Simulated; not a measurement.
# ThIrSi (ThSiIr-type): exact exchange against the cheap answer, part 2 of 3

How far do hybrid functionals move ThIrSi (ThSiIr-type) from its cheap description, and at what price?

DFT at several levels, plane waves, PAW. The steps go on from the part before.

## (3) HSE06 form (screening 0.1 Å⁻¹)

Input file input.yaml:

```yaml
crystal:
  lattice:
    - [-2.0947849056, 2.0947849056, 7.1995234566]
    - [2.0947849056, -2.0947849056, 7.1995234566]
    - [2.0947849056, 2.0947849056, -7.1995234566]
  atoms:
    - { symbol: Ir, position: [0.6687813454, 0.6687813454, 0.0] }
    - { symbol: Ir, position: [0.4187813454, 0.9187813454, 0.5] }
    - { symbol: Si, position: [0.5003065069, 0.5003065069, 0.0] }
    - { symbol: Si, position: [0.2503065069, 0.7503065069, 0.5] }
    - { symbol: Th, position: [0.0779121478, 0.0779121478, 0.0] }
    - { symbol: Th, position: [0.8279121478, 0.3279121478, 0.5] }
basis:
  ecutwfc: 420
  ecutrho_ratio: 4
kpoints:
  mp_grid: { grid: [6, 6, 6] }
hamiltonian:
  xc: { preset: hse06, exx: { coeff: 0.25, omega: 0.1 } }
scf:
  occupations: { method: gaussian, width: 0.05 }
  n_extra_bands: 16
output:
  forces: true
  stress: true
  eigenvalues: true
  populations: true
  hubbard: { sites: [{ species: Th, l: f }] }
  dos: { projected: true, de: 0.02 }
  write_density: true
  write_potential: true
  elf: true
  volumetric_format: npy
```

Launch:

```
$ dft run input.yaml --threads 8 --pin off --max-ram 12288MiB --backend cpu --events-out ev --progress --plain --runs-dir out
```

What it wrote:

```text
Warning: output.stress: scf.convergence.dr2_threshold = 1e-7 eV (the SCF's general default) is looser than the 6e-10 eV advised for a printed stress (1e-10 eV for each atom of the cell: 6). What an SCF threshold leaves in a stress goes as its square root, and in the free energy as the threshold itself, and one threshold admits the most on a small cell: of the crystals measured, under no hybrid functional and no lock of the moments, on runs that ended without the residual-converged pass, on stresses that held no estimate of that error, the worst erred by over 100 MPa in a component at 1e-7 eV an atom and by under 5 at 1e-10. Set scf.convergence.dr2_threshold to 6e-10 eV or tighter. The threshold is an SCF's pass mark: one that does not reach it within its budget of iterations ends unconverged, or closes short of it on a stop that the run arms, and scf.convergence.dr2_threshold's page says what that costs each kind of run
Warning: output.stress: scf.exx.energy_threshold = 1e-6 eV is looser than the 6e-8 eV advised for a stress under a hybrid functional (1e-8 eV for each atom of the cell: 6). Every SCF of the exchange loop can meet its threshold on dr2 while the loop round them stops early: no threshold on dr2 bounds what that leaves in the stress. Set scf.exx.energy_threshold to 6e-8 eV or tighter. The threshold is the loop's pass mark: a loop that does not reach it within its budget of cycles ends unconverged, and scf.exx.energy_threshold's page has the law
Warning: RAYON_NUM_THREADS=8 ignored (pool sized by the plan → 8); use --threads N
basis.fft_grid_basis auto: the FFT boxes are laid along the combinations [[1, -1, 0], [0, 1, 0], [1, 0, 1]] of the cell's own vectors, 5.925, 7.785 and 4.190 Å long. The dense box has 40×54×30 points. Along the cell's own vectors, as sized, it would have 54×54×54, 2.43 times as many. Of the 8 symmetry operations that the crystal satisfies within crystal.symmetry.tolerance (time reversal apart; of a slab, those that keep its plane) the dense box along the cell's own vectors carries 8, and the one as laid loses 7 of those. basis.fft_grid_basis: typed keeps the cell's own vectors: state it where this run's energies or levels are differenced outside the engine with another run's, or held beside a run that keeps those vectors. Those combinations have planes normal to reciprocal vector 3, as the cell's own vectors have. Each planar average written beside output.write_density, output.write_potential has a row for each plane of the box: 30. The volumetric files lie along those combinations, not along the cell's own vectors: a cube or XSF file states them, and fields.json those of NumPy files.
Th: projections on atomic orbitals take those of the free atom [Xe 4f14 5d10] 5f0 6s2 6p6 6d2 7s2, of charge +0.00 (hamiltonian.pseudopotentials.projection_atoms); the dataset's partial waves leave at most 9.8e-5 of an orbital's norm unspanned inside its sphere
scf.n_extra_bands = 16 over 33 filled bands (N_el = 66.0): the run solves 49 bands
Engine: dft, aarch64-unknown-linux-gnu
Pseudopotentials: kind: paw
Pseudopotential: Ir, paw, valence charge 17, recommended cutoff 420 eV (normal), Ir.paw
Pseudopotential: Si, paw, valence charge 4, recommended cutoff 420 eV (normal), Si.paw
Pseudopotential: Th, paw, valence charge 12, recommended cutoff 420 eV (normal), Th.paw
Functional definition: unnamed
  parameter a_1 = 0.25
  parameter omega_1 = 0.1/angstrom
  exchange = pbe_x + (-a_1)*pbe_x_sr(omega_1) + a_1*exact_x_sr(omega_1)
  correlation = pbe_c
Crystal: 6 atoms, lattice volume = 126.370 Å³
Basis set: ecut = 420 eV, 2437 PW (Γ), FFT grids on a1−a2, a2, a1+a3, exchange–correlation on 80×108×60 points (8 copies of the dense FFT grid, shifted against one another)
Bands: 49, of which v1, the nominal top of the filled ones, is band 33 counted from 1 (32 counted from 0)
Symmetry: 8 space group operations
Space group: I41md (ITA 109), of the structure as read, at distance tolerance 5.0e-5 Å
k-points: 30 of 216 (time reversal used)
Non-local potential: Ir, projectors of the file, l = 0: 3, l = 1: 2, l = 2: 2, l = 3: 1
Non-local potential: Si, projectors of the file, l = 0: 2, l = 1: 2, l = 2: 2
Non-local potential: Th, projectors of the file, l = 0: 3, l = 1: 2, l = 2: 2, l = 3: 3
PAW form: soft (Blöchl's): semilocal exchange-correlation on the pseudo side does not see the compensation charge
PAW frozen core: Ir, regenerated for the run's functional, and the local potential with it (the file was generated under x = pbe(κ = 0.804, μ = 0.2195149727645171), c = pbe(β = 0.06672455060314922))
PAW frozen core: Si, regenerated for the run's functional, and the local potential with it (the file was generated under x = pbe(κ = 0.804, μ = 0.2195149727645171), c = pbe(β = 0.06672455060314922))
PAW frozen core: Th, regenerated for the run's functional, and the local potential with it (the file was generated under x = pbe(κ = 0.804, μ = 0.2195149727645171), c = pbe(β = 0.06672455060314922))
PAW one-centre angular grid: Ir, 590 points (default); XC on 64 Gauss nodes
PAW one-centre angular grid: Si, 110 points (default); XC on 64 Gauss nodes
PAW one-centre angular grid: Th, 590 points (default); XC on 64 Gauss nodes
Initial density: superposition of atomic densities (neutral atoms: chi_scale 0, normalization atom), corrected by the library's trained network
Initial wavefunctions: pseudopotential atomic-orbital guess
Functional: x = pbe(κ = 0.804, μ = 0.2195149727645171), c = pbe(β = 0.06672455060314922), warm-up for x = pbe(κ = 0.804, μ = 0.2195149727645171) + 0.25 (exact − pbe) at short range (hse, ω = 0.1 Å⁻¹), c = pbe(β = 0.06672455060314922)
SCF iter   1: F=—  HF=-51615.669803 eV  |F-HF|=—  |Δ(HF+E_count)|=         —  Δρ=5.44e-3  dr2=2.86e-2  ethr=1.77e-3  ⟨swp⟩=5.2  Hψ=6514  notcnv=0
preconditioner: auto → Kerker (q_TF=auto, 2.448 Å⁻¹)  [metal: Δε(μ)=0.027 eV  Ē_g=9.164 eV  σ=0.050 eV  W_gap=0.28  n_scr=32 (ndim 8)  ℏωp=22.4 eV  f_vac=0.000  D(μ)=3.24/eV (n_scr^D=24)]
SCF iter   2: F=—  HF=-51615.673102 eV  |F-HF|=—  |Δ(HF+E_count)|=   3.30e-3  Δρ=3.15e-3  dr2=1.07e-2  ethr=4.34e-5  ⟨swp⟩=4.0  Hψ=3964  notcnv=0  defer=1
iter 3 solved again at ethr=7.98e-7 eV; its pass at ethr=1.62e-5 eV (dr2=5.26e-4 eV) is discarded
SCF iter   3: F=—  HF=-51615.672794 eV  |F-HF|=—  |Δ(HF+E_count)|=   3.08e-4  Δρ=5.59e-4  dr2=6.04e-4  ethr=7.98e-7  ⟨swp⟩=4.2  Hψ=6521  notcnv=0
SCF iter   4: F=—  HF=-51615.672712 eV  |F-HF|=—  |Δ(HF+E_count)|=   8.21e-5  Δρ=3.00e-4  dr2=1.55e-4  ethr=7.98e-7  ⟨swp⟩=3.1  Hψ=2913  notcnv=0
SCF iter   5: F=—  HF=-51615.672688 eV  |F-HF|=—  |Δ(HF+E_count)|=   2.44e-5  Δρ=9.94e-5  dr2=1.70e-5  ethr=2.35e-7  ⟨swp⟩=3.0  Hψ=2668  notcnv=0
SCF iter   6: F=—  HF=-51615.672690 eV  |F-HF|=—  |Δ(HF+E_count)|=   2.01e-6  Δρ=5.93e-5  dr2=7.44e-6  ethr=2.58e-8  ⟨swp⟩=4.5  Hψ=3497  notcnv=0
SCF iter   7: F=—  HF=-51615.672689 eV  |F-HF|=—  |Δ(HF+E_count)|=   9.27e-7  Δρ=2.67e-5  dr2=1.55e-6  ethr=1.13e-8  ⟨swp⟩=2.2  Hψ=2478  notcnv=0
SCF iter   8: F=—  HF=-51615.672689 eV  |F-HF|=—  |Δ(HF+E_count)|=   1.28e-7  Δρ=3.43e-6  dr2=1.55e-8  ethr=2.35e-9  ⟨swp⟩=3.9  Hψ=2916  notcnv=0
SCF iter   9: F=—  HF=-51615.672689 eV  |F-HF|=—  |Δ(HF+E_count)|=   1.91e-8  Δρ=1.18e-6  dr2=2.70e-9  ethr=2.36e-11  ⟨swp⟩=5.1  Hψ=4707  notcnv=0
[... 1 line left out ...]
SCF 1 converged in 10 iterations: F = -51615.672689 eV  dr2 = 8.17e-10
Initial density: handed on by an earlier stage of this run
Initial wavefunctions: those handed on with the density
Functional: x = pbe(κ = 0.804, μ = 0.2195149727645171) + 0.25 (exact − pbe) at short range (hse, ω = 0.1 Å⁻¹), c = pbe(β = 0.06672455060314922)
Exchange kernel: α = 0.2500, screened, ω = 0.1000 Å⁻¹, Wigner–Seitz truncation, v(0) = 4330.2854 eV·Å³, q-mesh 6×6×6, nearest image of the exchange supercell L = 25.14 Å, pair-density grid 27×50×27, without the augmentation charges, whose exchange is taken in its separable form by FFT convolution over the k-point mesh (the finest that the files' search goes to), smooth part of the exact exchange by density-matrix convolution
Frozen-core exchange: fock
[... 2 lines left out ...]
eigensolver tolerance schedule calibrated: the retry pair's looser diagonalisation under-reported the residual by θ = 0.27 (0.13/decade); ethr = c·dr2/N_el runs at the constant in force after the calibration composes with the one it found (an armed cap, an earlier calibration), c = 5.7e-2
preconditioner: auto → Kerker (q_TF=auto, 2.448 Å⁻¹)  [metal: Δε(μ)=0.015 eV  Ē_g=11.709 eV  σ=0.050 eV  W_gap=0.16  n_scr=32 (ndim 8)  ℏωp=22.4 eV  f_vac=0.000  D(μ)=1.86/eV (n_scr^D=10)]
[... 1 line left out ...]
SCF iter   3: F=—  HF=-51625.199404 eV  |F-HF|=—  |Δ(HF+E_count)|=   4.39e-2  Δρ=3.58e-3  dr2=2.13e-2  ethr=1.61e-4  ⟨swp⟩=4.9  Hψ=4596  notcnv=0
SCF iter   4: F=—  HF=-51625.194265 eV  |F-HF|=—  |Δ(HF+E_count)|=   5.14e-3  Δρ=1.15e-3  dr2=3.87e-3  ethr=1.71e-5  ⟨swp⟩=4.7  Hψ=4342  notcnv=0
SCF iter   5: F=—  HF=-51625.193492 eV  |F-HF|=—  |Δ(HF+E_count)|=   7.73e-4  Δρ=3.46e-4  dr2=3.34e-4  ethr=3.26e-6  ⟨swp⟩=4.3  Hψ=3990  notcnv=0
SCF iter   6: F=—  HF=-51625.193406 eV  |F-HF|=—  |Δ(HF+E_count)|=   8.61e-5  Δρ=1.16e-4  dr2=3.02e-5  ethr=2.79e-7  ⟨swp⟩=4.7  Hψ=3296  notcnv=0  defer=3
SCF iter   7: F=-51625.193400 eV  HF=-51625.193402 eV  |F-HF|=2.18e-6  |Δ(HF+E_count)|=   3.16e-6  Δρ=3.66e-5  dr2=2.63e-6  ethr=2.52e-8  ⟨swp⟩=5.6  Hψ=4129  notcnv=0
SCF 2 stopped early in 7 iterations: F = -51625.193400 eV  dr2 = 2.63e-6
  Residual-converged pass: ⟨swp⟩=4.0  Hψ=4251  notcnv=0  max |occ|·‖R‖ = 6.6e-6 eV (tolerance 6.7e-6 eV)  dr2=2.84e-6  dr2_onsite=9.85e-8  max |Δocc| = 1.5e-8
hybrid outer 1: dexx = +5.485e-2 eV, tail = 6.08e-5 eV
Exchange kernel: α = 0.2500, screened, ω = 0.1000 Å⁻¹, Wigner–Seitz truncation, v(0) = 4330.2854 eV·Å³, q-mesh 6×6×6, nearest image of the exchange supercell L = 25.14 Å, pair-density grid 27×50×27, without the augmentation charges, whose exchange is taken in its separable form by FFT convolution over the k-point mesh (the finest that the files' search goes to), smooth part of the exact exchange by density-matrix convolution
Frozen-core exchange: fock
SCF iter   1: F=—  HF=-51625.192981 eV  |F-HF|=—  |Δ(HF+E_count)|=         —  Δρ=6.44e-5  dr2=1.01e-5  ethr=4.61e-7  ⟨swp⟩=7.3  Hψ=4339  notcnv=0
preconditioner: auto → none  [insulator: Δε(μ)=0.071 eV  Ē_g=11.371 eV  σ=0.050 eV  W_gap=0.59  n_scr=32 (ndim 8)  ℏωp=22.4 eV  f_vac=0.000  D(μ)=1.28/eV (n_scr^D=2)]
SCF iter   2: F=—  HF=-51625.192983 eV  |F-HF|=—  |Δ(HF+E_count)|=   1.40e-6  Δρ=5.88e-5  dr2=5.45e-6  ethr=1.42e-8  ⟨swp⟩=4.8  Hψ=3367  notcnv=0  defer=27
SCF iter   3: F=—  HF=-51625.192982 eV  |F-HF|=—  |Δ(HF+E_count)|=   6.86e-7  Δρ=2.51e-5  dr2=4.04e-7  ethr=7.83e-9  ⟨swp⟩=4.4  Hψ=3059  notcnv=0  defer=62
SCF iter   4: F=—  HF=-51625.192982 eV  |F-HF|=—  |Δ(HF+E_count)|=   1.43e-7  Δρ=3.44e-6  dr2=1.40e-8  ethr=5.98e-10  ⟨swp⟩=5.8  Hψ=3836  notcnv=0  defer=49
SCF iter   5: F=-51625.192982 eV  HF=-51625.192982 eV  |F-HF|=9.90e-10  |Δ(HF+E_count)|=  5.17e-10  Δρ=1.34e-6  dr2=1.44e-9  ethr=1.98e-11  ⟨swp⟩=6.6  Hψ=4968  notcnv=0  defer=31
SCF 3 converged in 5 iterations: F = -51625.192982 eV  dr2 = 1.44e-9
  Residual-converged pass: ⟨swp⟩=4.0  Hψ=3723  notcnv=0  max |occ|·‖R‖ = 2.6e-7 eV (tolerance 2.7e-7 eV)  dr2=1.45e-9  dr2_onsite=5.72e-11  max |Δocc| = 1.8e-12
hybrid outer 2: dexx = +2.971e-6 eV, tail = 2.47e-8 eV, Δε = 2.36e-3 eV (about 4.78e-5 eV left of the loop's levels), ΔF = 4.53e-3 eV/Å (tail 4.94e-4)
hybrid SCF converged: 2 outer / 12 inner (+10 warm-up), last move |dexx| = 2.97e-6 eV, tail = 2.47e-8 eV
Stability not checked: this state was not tested for a lower state beside it, because the functional holds exact exchange (a hybrid, or Hartree-Fock), whose exchange loop this test does not read (fock_operator; see scf.lower_state_search)
Free energy (F): -51625.192982 eV
Frozen-core exchange: fock
Harris-Foulkes:  -51625.192982 eV  (|F-HF|=9.90e-10)
Internal energy: -51625.191385 eV  (E = F + TS)
E sigma→0 (E₀):  -51625.192183 eV
Entropy (-TS):   -0.001597 eV (-0.266 meV/atom)
Fermi energy:    15.654319 eV
--- Per-component energies (eV) ---
  E_band       = -517.032896
  E_kinetic    = 1780.597872
  E_local      = -4546.724075  (includes V_loc(G=0)·N_el)
  E_nonlocal   = 508.296561
  E_hartree    = 1741.038608
  E_xc         = -1117.267446
  E_vxc        = -827.508825  (∫ρ·V_xc dr)
  E_exx        = -184.685171  (= α·E_x^exact, valence–valence)
  E_paw        = -43700.932347  (= ΣΔE_a)
  E_vpaw       = -544.399107  (= ΣTr[D̂ρ^β])
  E_aug_tail   = 0.000129  (compensation charges beyond the density's cutoff)
  E_ewald      = -6100.500395
  E_core_change = -5.015121  (= ΣΔE_core)
  E_smearing   = -0.001597  (= −TS)
  E_closure    = 0.000000  (closes the sum)
  Σ components = -51625.192982   (vs F -51625.192982, Δ=7.28e-12)
--- Forces (eV/Å), atoms counted from 1 ---
  atom   1  Ir     0.00000000    -0.00000000     0.08150140
  atom   2  Ir     0.00000000     0.00000000     0.08150140
  atom   3  Si    -0.00000000     0.00000000     0.09104783
  atom   4  Si     0.00000000    -0.00000000     0.09104783
  atom   5  Th     0.00000000     0.00000000    -0.17247682
  atom   6  Th     0.00000000    -0.00000000    -0.17247682
  max |Σ_I F_I| component: 1.45e-4 eV/Å
--- Stress (GPa, compression-positive) ---
       -2.781640      -0.000000       0.000000
       -0.000000      -2.781640       0.000000
        0.000000       0.000000      -1.823038
  P = ⅓ Tr σ = -2.4621 GPa (-24.621 kbar)
--- Band table (eV; the first three rows and the last of 30) ---
  k-point 0: bands = ["-80.4564", "-80.4563", "-36.1134", "-36.1134", "-36.1026", "-36.1003", "-35.9506", "-35.9506", "-26.9113", "-26.8811", "-4.1534", "-3.5404", "-3.5404", "-3.4960", "-3.4960", "-3.4531", "4.2294", "6.4574", "9.1893", "9.8903", "10.8604", "10.8604", "10.9604", "11.3518", "11.8875", "11.8875", "11.9237", "12.3339", "12.7372", "14.7972", "14.7972", "15.7132", "16.1802", "16.1802", "16.2878", "16.4672", "18.6378", "18.6378", "18.8642", "19.0166", "19.2856", "19.3882", "19.3882", "19.4712", "19.4980", "19.7398", "20.1853", "20.1853", "20.3323"]
  k-point 1: bands = ["-80.4564", "-80.4564", "-36.1138", "-36.1134", "-36.1018", "-36.1002", "-35.9513", "-35.9513", "-26.9016", "-26.8776", "-4.0612", "-3.6821", "-3.6496", "-3.6465", "-3.5918", "-3.4471", "4.9574", "6.4918", "9.6238", "10.1331", "10.3820", "10.7142", "11.0381", "11.3280", "11.8479", "11.9023", "12.2181", "12.2304", "12.7642", "13.8557", "14.3423", "15.3073", "15.7214", "16.2408", "16.8620", "17.2430", "18.1969", "18.7144", "18.8058", "19.0219", "19.2558", "19.2572", "19.4570", "19.5847", "19.5853", "19.6957", "20.1085", "20.1335", "20.1847"]
  k-point 2: bands = ["-80.4565", "-80.4564", "-36.1140", "-36.1135", "-36.1003", "-36.0997", "-35.9526", "-35.9525", "-26.8833", "-26.8719", "-3.9367", "-3.8841", "-3.8524", "-3.8012", "-3.7193", "-3.5042", "5.8876", "6.4155", "9.5523", "10.1536", "10.7354", "10.8432", "11.2118", "11.4985", "11.9108", "12.2838", "12.4763", "12.8724", "13.3176", "13.3933", "13.5335", "14.3861", "15.0978", "15.1310", "16.5453", "16.8924", "18.6191", "18.8152", "18.8838", "19.1793", "19.2971", "19.4721", "19.5127", "19.5243", "19.6264", "19.7774", "19.8765", "19.9089", "20.0173"]
  k-point 29: bands = ["-80.4564", "-80.4564", "-36.1134", "-36.1134", "-36.1013", "-36.1013", "-35.9506", "-35.9506", "-26.8962", "-26.8962", "-3.8255", "-3.8255", "-3.5622", "-3.5622", "-3.4750", "-3.4750", "5.2205", "5.2205", "9.5619", "9.5619", "10.6803", "10.6803", "11.3670", "11.3670", "12.1183", "12.1183", "12.1599", "12.1599", "13.6713", "13.6713", "14.7806", "14.7806", "16.1453", "16.1453", "16.7596", "16.7596", "18.7523", "18.7523", "19.2278", "19.2278", "19.2514", "19.2514", "19.2784", "19.2784", "19.6148", "19.6148", "20.1045", "20.1045", "20.7205"]
--- Löwdin populations: 6 sites ---
  site symbol       q [e]
     0     Ir     16.7769
     1     Ir     16.7769
     2     Si      4.2796
     3     Si      4.2796
     4     Th     11.7132
     5     Th     11.7132
  spilling = 0.006981 (of n_electrons = 66.000000)
--- Occupation matrices: 2 shells (Löwdin-built; ε = 2.00e-2, provisional) ---
  Th4 f_5F: site group C2v (mm2)
  Th4 f_5F -      Tr n = 0.2326  λ = 0.024 0.027 0.028 0.030 0.036 0.038 0.049  [7× z3 0.14 A1(0.29)]
  Th5 f_5F: site group C2v (mm2)
  Th5 f_5F -      Tr n = 0.2326  λ = 0.024 0.027 0.028 0.030 0.036 0.038 0.049  [7× z3 0.14 A1(0.29)]
  Tr n, λ and their labels are of the run-group-symmetrised matrices; stabiliser: 16 of 16 elements of G0×{1,Θ} (closed), max defect 1.4e-16 at τ = 4.2e-3
```

Wall time 2.1 min (8 threads of Arm Neoverse V1, shared host); peak memory 7.4 GiB.

Result: volume 21.062 Å³/atom, pressure -2.46 GPa, a metal on this mesh.

Counts of states by energy window, in eV from the Fermi level:

```csv
from,to,total,Ir 5d,Th 5f,Th 6d,Si 3p
-7,-6,1.83,0.37,0.02,0.31,0.65
-6,-5,3.85,1.75,0.05,0.50,1.08
-5,-4,6.00,3.41,0.09,0.80,1.20
-4,-3,7.81,5.83,0.18,0.84,0.43
-3,-2,4.20,2.53,0.16,0.60,0.37
-2,-1,2.89,0.82,0.14,0.72,0.87
-1,0,3.42,0.93,0.25,1.02,0.89
0,1,3.09,0.55,0.32,1.37,0.50
1,2,2.90,0.35,0.56,1.43,0.20
2,3,1.90,0.23,0.91,0.48,0.15
3,4,14.62,0.73,10.93,2.05,0.25
```

Below -7 eV the file holds 3.4 more states, down to its end at -10 eV.

The projection uses the shells of the potentials' files: it has no valence p orbitals on Ir, so such weight is missing from the shares.

The maps below are laid out on this run's own conventional cell (a, b, c = 4.190, 4.190, 14.399 Å).

Density in a lattice plane of the grid's cell (edges 4.19 and 14.40 Å, at 0.000 of the third edge), which holds Ir and Si and Th.

Ten even steps from ' ' (0.04 e/Å³) to '@' (8.66 e/Å³):
```
            
            
    ..  ..  
    ......  
            
%%::      ::
@@--      --
..          
            
            
    ::%%::  
    --@@--  
      ..    
            
            
            
            
  ..      ..
....      ..
            
```
Columns run along the first of these edges and rows up along the second, over one cell in 6 and 20 even steps from the bottom left corner. Atoms in the plane (fractional): Ir at (0.00, 0.67), Ir at (0.50, 0.42), Si at (0.00, 0.50), Si at (0.50, 0.25), Th at (0.00, 0.08), Th at (0.50, 0.83).

ELF in the same plane.

Values, 12 rows by 6 columns:
```
0.23 0.14 0.14 0.36 0.14 0.14
0.09 0.15 0.80 0.03 0.79 0.15
0.32 0.38 0.29 0.54 0.28 0.38
0.28 0.58 0.35 0.23 0.35 0.58
0.47 0.43 0.24 0.09 0.24 0.43
0.57 0.59 0.48 0.32 0.48 0.59
0.53 0.45 0.58 0.30 0.58 0.45
0.12 0.45 0.54 0.47 0.54 0.45
0.25 0.58 0.50 0.53 0.50 0.58
0.36 0.14 0.36 0.53 0.36 0.14
0.03 0.77 0.17 0.12 0.17 0.77
0.54 0.24 0.11 0.25 0.11 0.24
```
Columns run along the first of these edges and rows up along the second, over one cell in 6 and 12 even steps from the bottom left corner. Atoms in the plane (fractional): Ir at (0.00, 0.67), Ir at (0.50, 0.42), Si at (0.00, 0.50), Si at (0.50, 0.25), Th at (0.00, 0.08), Th at (0.50, 0.83).

Both are smooth fields of the valence electrons: close to the nuclei they are not physical.

The highest ELF values outside the cores: 0.77 beside Si, off the lines to its neighbours, 1.0 Å from Si; 0.75 on the Si–Ir line, 0.9 Å from Si.

(Part 2 of 3 ends here.)
